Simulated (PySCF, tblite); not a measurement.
# C₆H₈AsN: geometry, infrared bands and NMR shifts

Wanted: the infrared bands and NMR shifts of C₆H₈AsN (`C#CC[As](C)CC#N`), by calculation.

Computed with tblite 0.8.0 and PySCF 2.14.0, with density-fitted response routines of our own, on a single molecule in the gas phase. Atoms are numbered from 0 throughout.

**1. The molecule as given**

16 atoms, charge 0, multiplicity 1; geometry from: force field or distance geometry start.

Bonds of the start (Å): C0–C1 1.19, C1–C2 1.49, C2–As3 1.91, As3–C4 1.94, As3–C5 1.91, C5–C6 1.49, C6–N7 1.18, C0–H8 1.06, C2–H9 1.11, C2–H10 1.13, C4–H11 1.12, C4–H12 1.11, C4–H13 1.11, C5–H14 1.11, C5–H15 1.11.

**2. Relaxing the molecule with GFN2-xTB**

What the job is given:

```
{"job": {"kind": "relax", "xc": "GFN2-xTB", "basis": "xTB"}, "charge": 0, "multiplicity": 1}
C     -2.278000     2.376900     0.016200
C     -1.906600     1.330500     0.448600
C     -1.421100     0.030800     0.987600
As     0.222500    -0.562200     0.205800
C      0.179200    -2.266100    -0.711800
C      1.466000     0.734000    -0.432200
C      2.701600     0.687200     0.392700
N      3.671500     0.640100     1.070300
H     -2.629700     3.299800    -0.375900
H     -1.327400     0.126900     2.089500
H     -2.229900    -0.734300     0.795300
H      0.900300    -2.944000    -0.192600
H      0.557600    -2.217700    -1.752200
H     -0.834200    -2.719200    -0.665100
H      1.113800     1.787900    -0.438700
H      1.806800     0.438400    -1.448900
```

On the command line:

```console
OMP_NUM_THREADS=1 python probes_run.py task.json out
```

The driver reads the jobs from task.json and runs them one after another.

What it wrote:

```text
step      E/eV     max force
  0    -598.57502    5.669
  1    -598.80928   14.105
  2    -599.74692    3.638
  3    -599.72163    9.842
  4    -600.09395    1.242
  5    -600.16675    0.650
  6    -600.23458    0.592
  7    -600.26724    0.552
  8    -600.33123    0.582
  9    -600.39163    0.700
 10    -600.46455    0.606
 11    -600.52187    0.542
 12    -600.56919    0.458
 13    -600.60621    0.487
 14    -600.62974    0.337
 15    -600.64645    0.320
 16    -600.66435    0.319
 17    -600.68273    0.351
 18    -600.69770    0.258
 19    -600.70814    0.220
 20    -600.71739    0.239
 21    -600.72938    0.278
 22    -600.74339    0.304
 23    -600.75552    0.299
 24    -600.76474    0.263
 25    -600.77341    0.230
 26    -600.78377    0.282
 27    -600.79591    0.331
 28    -600.80803    0.423
 29    -600.81841    0.356
 30    -600.82602    0.181
 31    -600.83036    0.566
 32    -600.83448    0.261
 33    -600.83783    0.205
 34    -600.84161    0.155
 35    -600.84582    0.179
 36    -600.84998    0.148
 37    -600.85301    0.136
 38    -600.85601    0.151
 39    -600.85977    0.258
 40    -600.86499    0.315
 41    -600.87051    0.603
 42    -600.87503    0.269
 43    -600.88063    0.356
 44    -600.88599    0.334
 45    -600.89183    0.324
 46    -600.89762    0.223
 47    -600.90205    0.209
 48    -600.90466    0.163
 49    -600.90640    0.156
 50    -600.90820    0.130
 51    -600.91033    0.135
 52    -600.91242    0.131
 53    -600.91429    0.138
 54    -600.91593    0.109
 55    -600.91758    0.097
 56    -600.91901    0.132
 57    -600.92117    0.146
 58    -600.92377    0.148
 59    -600.92712    0.172
 60    -600.93104    0.191
 61    -600.93379    0.194
 62    -600.93802    0.194
 63    -600.94124    0.170
 64    -600.94521    0.128
 65    -600.94682    0.124
 66    -600.94934    0.176
 67    -600.95152    0.205
 68    -600.95427    0.266
 69    -600.95704    0.238
 70    -600.96035    0.147
 71    -600.96460    0.199
 72    -600.96893    0.237
 73    -600.97245    0.177
 74    -600.97446    0.071
 75    -600.97547    0.062
 76    -600.97608    0.073
 77    -600.97675    0.066
 78    -600.97767    0.051
 79    -600.97850    0.057
 80    -600.97918    0.081
 81    -600.97977    0.077
 82    -600.98034    0.075
 83    -600.98082    0.069
 84    -600.98129    0.067
 85    -600.98190    0.112
 86    -600.98304    0.148
 87    -600.98489    0.178
 88    -600.98718    0.158
 89    -600.98939    0.144
 90    -600.99038    0.170
 91    -600.99166    0.100
 92    -600.99259    0.076
 93    -600.99510    0.088
 94    -600.99768    0.172
 95    -600.99951    0.135
 96    -601.00068    0.129
 97    -601.00237    0.148
 98    -601.00474    0.324
 99    -601.00802    0.222
100    -601.01253    0.355
101    -601.01638    0.253
102    -601.02098    0.297
103    -601.01720    0.406
104    -601.02975    0.358
105    -601.03414    0.333
106    -601.04184    0.270
107    -601.04816    0.255
108    -601.05371    0.365
109    -601.05581    0.679
110    -601.06248    0.310
111    -601.06668    0.338
112    -601.07268    0.474
113    -601.07735    0.974
114    -601.08241    0.391
115    -601.08576    0.297
116    -601.09246    0.412
117    -601.09503    0.387
118    -601.09809    0.158
119    -601.10122    0.285
120    -601.10414    0.135
121    -601.10682    0.196
122    -601.10920    0.116
123    -601.11009    0.294
124    -601.11124    0.109
125    -601.11201    0.140
126    -601.11332    0.107
127    -601.11457    0.086
128    -601.11511    0.125
129    -601.11564    0.142
130    -601.11606    0.128
131    -601.11666    0.118
132    -601.11775    0.054
133    -601.11805    0.038
134    -601.11838    0.054
135    -601.11858    0.036
136    -601.11875    0.061
137    -601.11888    0.035
138    -601.11899    0.036
139    -601.11908    0.026
140    -601.11916    0.025
141    -601.11922    0.025
142    -601.11928    0.037
143    -601.11938    0.041
144    -601.11953    0.057
145    -601.11970    0.043
146    -601.11982    0.039
147    -601.11990    0.025
148    -601.11997    0.019
149    -601.12004    0.022
150    -601.12012    0.021
151    -601.12018    0.017
152    -601.12021    0.021
153    -601.12023    0.015
154    -601.12026    0.012
155    -601.12028    0.014
156    -601.12029    0.012
157    -601.12031    0.010
158    -601.12032    0.013
159    -601.12035    0.015
160    -601.12038    0.016
161    -601.12042    0.021
162    -601.12046    0.031
163    -601.12051    0.038
164    -601.12055    0.039
165    -601.12060    0.037
166    -601.12067    0.025
167    -601.12073    0.019
168    -601.12077    0.019
169    -601.12081    0.014
170    -601.12083    0.011
171    -601.12086    0.009
```

Step by step: (not every step is listed) (the energy doesn't fall at every step)

| step | energy from step 0 (eV) | largest force (eV/Å) |
| --- | --- | --- |
| 0 | 0.0000 | 5.6687 |
| 1 | -0.2343 | 14.1048 |
| 2 | -1.1719 | 3.6384 |
| 3 | -1.1466 | 9.8418 |
| 4 | -1.5189 | 1.2416 |
| 5 | -1.5917 | 0.6504 |
| 6 | -1.6596 | 0.5916 |
| 7 | -1.6922 | 0.5524 |
| 8 | -1.7562 | 0.5817 |
| 23 | -2.1805 | 0.2991 |
| 38 | -2.2810 | 0.1513 |
| 53 | -2.3393 | 0.1376 |
| 68 | -2.3792 | 0.2660 |
| 83 | -2.4058 | 0.0694 |
| 98 | -2.4297 | 0.3245 |
| 113 | -2.5023 | 0.9740 |
| 128 | -2.5401 | 0.1249 |
| 143 | -2.5444 | 0.0413 |
| 158 | -2.5453 | 0.0128 |
| 166 | -2.5457 | 0.0249 |
| 167 | -2.5457 | 0.0186 |
| 168 | -2.5457 | 0.0185 |
| 169 | -2.5458 | 0.0145 |
| 170 | -2.5458 | 0.0112 |
| 171 | -2.5458 | 0.0089 |

Close pairs (by a distance rule), those that changed most:

| bond | before (Å) | after (Å) | change (Å) |
| --- | --- | --- | --- |
| As3–C5 | 1.906 | 2.008 | +0.102 |
| C2–As3 | 1.914 | 2.014 | +0.100 |
| C5–C6 | 1.486 | 1.426 | -0.060 |
| C1–C2 | 1.488 | 1.436 | -0.053 |
| C6–N7 | 1.184 | 1.145 | -0.039 |
| C2–H10 | 1.130 | 1.094 | -0.035 |
| As3–C4 | 1.936 | 1.968 | +0.032 |
| C4–H11 | 1.118 | 1.089 | -0.028 |

The next job starts from the end point, and lists it.

**3. Vibrational analysis with GFN2-xTB**

What the job is given:

```
{"job": {"kind": "ir", "xc": "GFN2-xTB", "basis": "xTB"}, "charge": 0, "multiplicity": 1}
C     -1.904957     1.446311    -1.002245
C     -1.743790     0.784645    -0.015378
C     -1.466013    -0.023851     1.138062
As     0.340147    -0.912442     1.062934
C      0.200948    -1.628748    -0.764705
C      1.350152     0.751378     0.570444
C      2.617697     0.379490     0.033524
N      3.619012     0.037872    -0.404937
H     -2.103577     2.035757    -1.847319
H     -1.510472     0.589607     2.044200
H     -2.215368    -0.816450     1.226831
H      1.194952    -1.880851    -1.131601
H     -0.252270    -0.897961    -1.434171
H     -0.404929    -2.534783    -0.769068
H      1.494362     1.371917     1.458814
H      0.776509     1.307053    -0.176797
```

What it wrote:

```text
mode    cm-1     km/mol
  1      41.6      5.09
  2      64.0      4.12
  3      90.3      4.37
  4     129.4      1.72
  5     149.5      0.03
  6     181.0      0.67
  7     198.1      0.78
  8     225.9      0.53
  9     288.7      0.40
 10     365.9     10.47
 11     372.0      2.79
 12     415.4      7.45
 13     535.7     37.74
 14     581.5     42.73
 15     595.6     34.87
 16     632.7     43.99
 17     658.1      7.72
 18     728.8     15.33
 19     735.4      9.35
 20     827.5     35.30
 21     834.3     48.80
 22    1003.5     14.72
 23    1007.7     12.60
 24    1057.2      1.85
 25    1101.4      5.49
 26    1124.9     49.52
 27    1163.6     18.51
 28    1309.1      1.33
 29    1384.4      5.89
 30    1408.5      1.89
 31    1446.8      2.05
 32    1454.9      3.75
 33    2271.9     26.06
 34    2389.9    302.95
 35    2909.2     28.21
 36    2925.7      1.55
 37    2927.0     37.89
 38    2939.3     19.17
 39    2978.9      8.43
 40    2986.4     32.21
 41    2998.2     15.92
 42    3392.5      5.50
```

The strongest bands and the atoms that carry them (share of the mass-weighted mode):

| cm⁻¹ | km/mol | atoms |
| --- | --- | --- |
| 536 | 37.7 | C2 56 %, H8 14 % |
| 582 | 42.7 | C4 69 %, As3 16 % |
| 633 | 44.0 | H8 72 %, C0 11 % |
| 828 | 35.3 | H11 39 %, H12 19 %, C4 15 %, H13 10 % |
| 834 | 48.8 | H13 33 %, H12 31 %, C4 15 % |
| 1125 | 49.5 | H14 34 %, C5 33 %, H15 24 % |
| 2390 | 302.9 | C6 60 %, N7 39 % |
| 2927 | 37.9 | H10 65 %, H9 19 % |

**4. Nuclear shieldings: PBE0/pcSseg-1**

The job, as its differences from that of step 3:

```diff
@@ -1,2 +1,2 @@
-{"job": {"kind": "ir", "xc": "GFN2-xTB", "basis": "xTB"}, "charge": 0, "multiplicity": 1}
+{"job": {"kind": "nmr", "xc": "PBE0", "basis": "pcSseg-1"}, "charge": 0, "multiplicity": 1}
 C     -1.904957     1.446311    -1.002245
```

With the program's defaults for keys left out, this is: GIAO PBE0/pcSseg-1 NMR shielding, non-relativistic, gas phase.

What it wrote:

```text
coarse grid: 63312 points
cycle   1  E = -2523.0095576521  dE =  8.315e-02  |g| = 8.817e-01  |ddm| = 3.985e+00
cycle   2  E = -2522.8663281465  dE =  1.432e-01  |g| = 1.111e+00  |ddm| = 1.503e+00
cycle   3  E = -2523.0677078875  dE = -2.014e-01  |g| = 4.128e-01  |ddm| = 1.109e+00
cycle   4  E = -2523.1028652814  dE = -3.516e-02  |g| = 9.311e-02  |ddm| = 3.036e-01
cycle   5  E = -2523.1044788051  dE = -1.614e-03  |g| = 1.775e-02  |ddm| = 1.014e-01
cycle   6  E = -2523.1045654605  dE = -8.666e-05  |g| = 3.387e-03  |ddm| = 2.494e-02
cycle   7  E = -2523.1045674407  dE = -1.980e-06  |g| = 1.992e-03  |ddm| = 4.428e-03
final grid: 134296 points
cycle   8  E = -2523.1045747184  dE =  2.813e-06  |g| = 3.946e-03  |ddm| = 5.513e-03
cycle   9  E = -2523.1045608148  dE =  1.390e-05  |g| = 8.458e-03  |ddm| = 9.077e-03
cycle  10  E = -2523.1045786153  dE = -1.780e-05  |g| = 6.025e-04  |ddm| = 6.034e-03
cycle  11  E = -2523.1045787096  dE = -9.425e-08  |g| = 5.215e-05  |ddm| = 6.128e-04
cycle  12  E = -2523.1045787100  dE = -4.520e-10  |g| = 2.292e-05  |ddm| = 5.753e-05
converged SCF energy = -2523.1045787100

GIAO shielding tensors (ppm)
atom      isotropic    diamagn.    paramagn.     s11        s22        s33       span
  0 C      107.509     257.069    -149.560     36.721     37.546    248.260    211.539
  1 C      103.107     264.533    -161.426      5.383     13.952    289.984    284.601
  2 C      169.010     249.974     -80.964    154.491    171.503    181.037     26.546
  3 As    1368.411    2873.758   -1505.347   1288.044   1334.819   1482.368    194.324
  4 C      177.445     250.437     -72.993    164.224    173.484    194.626     30.403
  5 C      175.626     250.493     -74.867    161.020    181.168    184.689     23.669
  6 C       64.286     260.007    -195.720    -53.357    -46.920    293.136    346.493
  7 N      -31.919     340.120    -372.039   -202.763   -193.942    300.947    503.709
  8 H       29.860      33.757      -3.896     24.071     25.037     40.474     16.404
  9 H       29.320      28.724       0.597     23.342     27.425     37.194     13.853
 10 H       29.425      28.651       0.774     23.450     27.395     37.431     13.981
 11 H       30.181      31.129      -0.948     24.468     28.009     38.066     13.598
 12 H       29.963      31.996      -2.032     24.583     29.379     35.928     11.344
 13 H       30.836      30.029       0.806     25.756     26.605     40.145     14.389
 14 H       29.790      28.153       1.637     23.747     27.766     37.858     14.111
 15 H       29.019      31.012      -1.992     23.173     29.300     34.586     11.413
```

Run time: 67 s. Hardware: 1 thread of Arm Neoverse N1, shared host; peak memory 1 GiB.

Shifts follow as δ = σ(reference) − σ, with reference shieldings (ppm) from runs at the same level and on the same kind of geometry: 1H TMS 31.72, 13C TMS 186.9, 15N NH3 267.7, 75As AsH3 1989. The references are single molecules in the gas phase, so shifts against H2O, NH3, PH3, H3PO4 or CFCl3 are not on the usual liquid scales and can be off by tens of ppm. Shifts against hydride references such as AlH4− lie on their own scale. Atoms listed in one row are averaged.

| atoms | environment | σ (ppm) | δ (ppm) |
| --- | --- | --- | --- |
| C6 | nitrile carbon | 64.3 | 122.6 |
| C1 | alkyne carbon | 103.1 | 83.8 |
| C0 | terminal alkyne carbon | 107.5 | 79.4 |
| C2 | propargylic sp3 CH2 bonded to As | 169.0 | 17.9 |
| C5 | sp3 CH2 bonded to As, α to a nitrile | 175.6 | 11.3 |
| C4 | methyl carbon bonded to As | 177.4 | 9.5 |
| H9, H10 | hydrogen on a propargylic sp3 CH2 bonded to As | 29.37 | 2.34 |
| H14, H15 | hydrogen on an sp3 CH2 bonded to As, α to a nitrile | 29.40 | 2.31 |
| H8 | hydrogen on a terminal alkyne carbon | 29.86 | 1.86 |
| H11, H12, H13 | hydrogen on a methyl carbon bonded to As | 30.33 | 1.39 |
| As3 | arsenic bonded to 3 C | 1368 | 620 |
| N7 | nitrile nitrogen | -31.9 | 299.6 |

Charges from the same density, by scheme (e):

| atoms | Mulliken | IAO | Hirshfeld | ESP fit |
| --- | --- | --- | --- | --- |
| C0 | -0.34 | -0.27 | -0.11 | -0.41 |
| C1 | 0.15 | -0.03 | -0.04 | -0.07 |
| C2 | -0.29 | -0.46 | -0.11 | -0.07 |
| As3 | 0.16 | 0.56 | 0.26 | -0.16 |
| C4 | -0.41 | -0.62 | -0.17 | 0.06 |
| C5 | -0.33 | -0.49 | -0.10 | 0.03 |
| C6 | 0.06 | 0.14 | 0.07 | 0.25 |
| N7 | -0.25 | -0.26 | -0.24 | -0.44 |

Mayer bond orders: C0–C1 2.53, C1–C2 1.03, C2–As3 0.98, As3–C4 1.04, As3–C5 0.94, C5–C6 1.03, C6–N7 3.03.

**5. Results**

| quantity | value |
| --- | --- |
| strongest single infrared mode (GFN2-xTB) | 2390 cm⁻¹, 303 km/mol |
| zero-point energy (GFN2-xTB) | 72.7 kcal/mol |
| 13C shifts against TMS (PBE0/pcSseg-1) | 122.6, 83.8, 79.4, 17.9, 11.3, 9.5 ppm |
| 1H shifts against TMS (PBE0/pcSseg-1, means over atoms taken as alike) | 2.34, 2.31, 1.86, 1.39 ppm |
| 75As shifts against AsH3 (PBE0/pcSseg-1) | 620 ppm |
| 15N shifts against NH3 (PBE0/pcSseg-1) | 299.6 ppm |

What this shows: Over 171 steps the energy fell by 2.546 eV; of the close pairs, As3–C5 changed most, 1.906 to 2.008 Å. All 42 modes are real, so the xTB geometry is a minimum. The strongest single mode, at 2390 cm⁻¹, moves mainly C6 and N7. GFN2-xTB is a fitted tight-binding method: band positions and strengths are rough. Its intensities can rank the bands wrongly. C6 (nitrile carbon) lies farthest downfield among carbon, at 122.6 ppm; C≡N carbons fall here, among the sp2 signals but without a proton. At PBE0/pcSseg-1: The widest tensor belongs to N7: span 504 ppm, with a paramagnetic part of -372 ppm. Spin-orbit coupling is left out, which matters for shieldings and couplings at and beside the heavy atoms.
